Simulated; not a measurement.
# CH₂ClFGeO: geometry optimisation

The task: find the minimum of CH₂ClFGeO nearest to the start.

Method: RKS PBE-D4/def2-SVP; program: unnamed code.

## (1) Starting geometry

SMILES `[F][Ge]1([Cl])[CH2][O]1`, 7 atoms, charge 0, spin multiplicity 1.

Atoms are counted from 1 here; the program's logs count them from 0.

Bond lengths: F1–Ge2 1.745 Å, Ge2–Cl3 2.142 Å, Ge2–C4 1.906 Å, Ge2–O5 1.829 Å, C4–O5 1.457 Å, C4–H6 1.110 Å, C4–H7 1.110 Å. Angles: F1–Ge2–Cl3 107.2°, F1–Ge2–C4 123.2°, F1–Ge2–O5 111.7°, Cl3–Ge2–C4 129.5°, Cl3–Ge2–O5 114.8°, C4–Ge2–O5 45.9°, Ge2–C4–O5 64.3°, Ge2–C4–H6 118.6°, Ge2–C4–H7 119.4°, O5–C4–H6 116.0°, O5–C4–H7 116.2°, H6–C4–H7 113.6°, Ge2–O5–C4 69.9°.

Geometry (Å):

```xyz
7
charge 0, multiplicity 1
F    -1.1526   -2.0033    0.2246
Ge    0.1224   -0.8326    0.0040
Cl    1.8503   -1.8993   -0.6765
C    -0.1221    1.0401    0.2635
O    -0.4054    0.5451   -1.0777
H    -0.9988    1.3859    0.8503
H     0.7674    1.6961    0.3658
```

## (2) Relaxation

The input, input.yaml:

```yaml
crystal:
  periodic: [false, false, false]
  atoms:
    - { symbol: F, position_ang: [-1.152609, -2.003258, 0.224623] }
    - { symbol: Ge, position_ang: [0.122422, -0.832635, 0.004017] }
    - { symbol: Cl, position_ang: [1.850295, -1.899275, -0.676485] }
    - { symbol: C, position_ang: [-0.122118, 1.040118, 0.263546] }
    - { symbol: O, position_ang: [-0.405445, 0.54508, -1.077688] }
    - { symbol: H, position_ang: [-0.99879, 1.385857, 0.850342] }
    - { symbol: H, position_ang: [0.767445, 1.696113, 0.365844] }
basis:
  gaussian: { orbitals: def2-SVP }
hamiltonian:
  xc: pbe
  dispersion: d4
output:
  forces: true
relax:
  f_tol: 0.003
  max_steps: 120
```

On the command line:

```console
> dft run input.yaml --threads 1 --pin off --max-ram 2560MiB --backend cpu --events-out ev --progress --plain --runs-dir out
```

Log (excerpt; [...] marks lines left out):

```text
Warning: RAYON_NUM_THREADS=1 ignored (pool sized by the plan → 1); use --threads N
[...]
Functional definition: PBE
[...]
1111 factors; their error is unknown
[...]
mean field -74839.76270078 eV, -2750.3105510405 hartree, gradient 5.5e-5 eV, S^2 0.000000; 0 other end points of the search recorded, 0 dependent functions left out
[...]
reference -74839.76272984 eV, -2750.3105521085 hartree; 37, 37 occupied and 65, 65 virtual orbitals, 1111 factors
relax step   1: F+E_penalty+E_count = -74839.92691952 eV  Δ(F+E_penalty+E_count) = +0.000e0 eV  max|allowed force component| = 2.048e-2 eV/Å  Δτ_max = 0.0000 Å  (28 SCF iters, accepted)
[...]
relax step   3: F+E_penalty+E_count = -74839.92694358 eV  Δ(F+E_penalty+E_count) = -4.445e-6 eV  max|allowed force component| = 5.114e-3 eV/Å  Δτ_max = 0.0007 Å  (19 SCF iters, accepted)
[...]
relax step   4: F+E_penalty+E_count = -74839.92694690 eV  Δ(F+E_penalty+E_count) = -3.326e-6 eV  max|allowed force component| = 1.038e-3 eV/Å  Δτ_max = 0.0012 Å  (22 SCF iters, accepted)
1111 factors; their error is unknown
mean field -74839.76271641 eV, -2750.3105516151 hartree, gradient 2.4e-5 eV, S^2 0.000000; 1 other end points of the search recorded, 0 dependent functions left out
[...]
reference -74839.76274547 eV, -2750.3105526829 hartree; 37, 37 occupied and 65, 65 virtual orbitals, 1111 factors
Total energy: -74839.92697596 eV, -2750.3165880420 hartree
Atom 0 at    -1.153022    -2.004798     0.224312 Å, force     0.000275     0.000274    -0.000095 eV/Å
Atom 1 at     0.120866    -0.833231     0.003302 Å, force    -0.000874    -0.000038     0.001038 eV/Å
Atom 2 at     1.851217    -1.896787    -0.675052 Å, force     0.000792    -0.000324    -0.000412 eV/Å
Atom 3 at    -0.122227     1.039808     0.262746 Å, force    -0.001021     0.000245    -0.000710 eV/Å
Atom 4 at    -0.406848     0.545231    -1.077992 Å, force     0.000192     0.000809     0.000745 eV/Å
Atom 5 at    -0.997326     1.387489     0.851118 Å, force     0.000222    -0.000426    -0.000323 eV/Å
Atom 6 at     0.768540     1.694288     0.365766 Å, force     0.000416    -0.000539    -0.000244 eV/Å
Dipole moment:     0.211076     0.247752     0.401916 e Å
```

It took 14 s on 1 thread of Arm Neoverse V2, shared host; peak memory 0.17 GiB.

Step by step:

| step | energy from step 1 (eV) | largest force component (eV/Å) |
| --- | --- | --- |
| 1 | 0.0000 | 0.0205 |
| 2 | 0.0000 | 0.0082 |
| 3 | 0.0000 | 0.0051 |
| 4 | 0.0000 | 0.0010 |

Bonds that changed most:

| bond | before (Å) | after (Å) | change (Å) |
| --- | --- | --- | --- |
| C4–O5 | 1.457 | 1.457 | -0.000 |
| Ge2–O5 | 1.829 | 1.830 | +0.000 |
| Ge2–Cl3 | 2.142 | 2.141 | -0.000 |
| C4–H6 | 1.110 | 1.110 | +0.000 |
| F1–Ge2 | 1.745 | 1.745 | -0.000 |
| C4–H7 | 1.110 | 1.110 | +0.000 |
| Ge2–C4 | 1.906 | 1.906 | +0.000 |

## (3) What came out

| quantity | value |
| --- | --- |
| energy gained | 0.0000 eV |
| root mean square move | 0.002 Å |
| dipole moment | 2.48 D |

Bond lengths: F1–Ge2 1.745 Å, Ge2–Cl3 2.141 Å, Ge2–C4 1.906 Å, Ge2–O5 1.830 Å, C4–O5 1.457 Å, C4–H6 1.110 Å, C4–H7 1.110 Å. Angles: F1–Ge2–Cl3 107.3°, F1–Ge2–C4 123.3°, F1–Ge2–O5 111.7°, Cl3–Ge2–C4 129.4°, Cl3–Ge2–O5 114.8°, C4–Ge2–O5 45.9°, Ge2–C4–O5 64.3°, Ge2–C4–H6 118.7°, Ge2–C4–H7 119.3°, O5–C4–H6 116.1°, O5–C4–H7 116.2°, H6–C4–H7 113.5°, Ge2–O5–C4 69.9°. No frequencies were computed here.
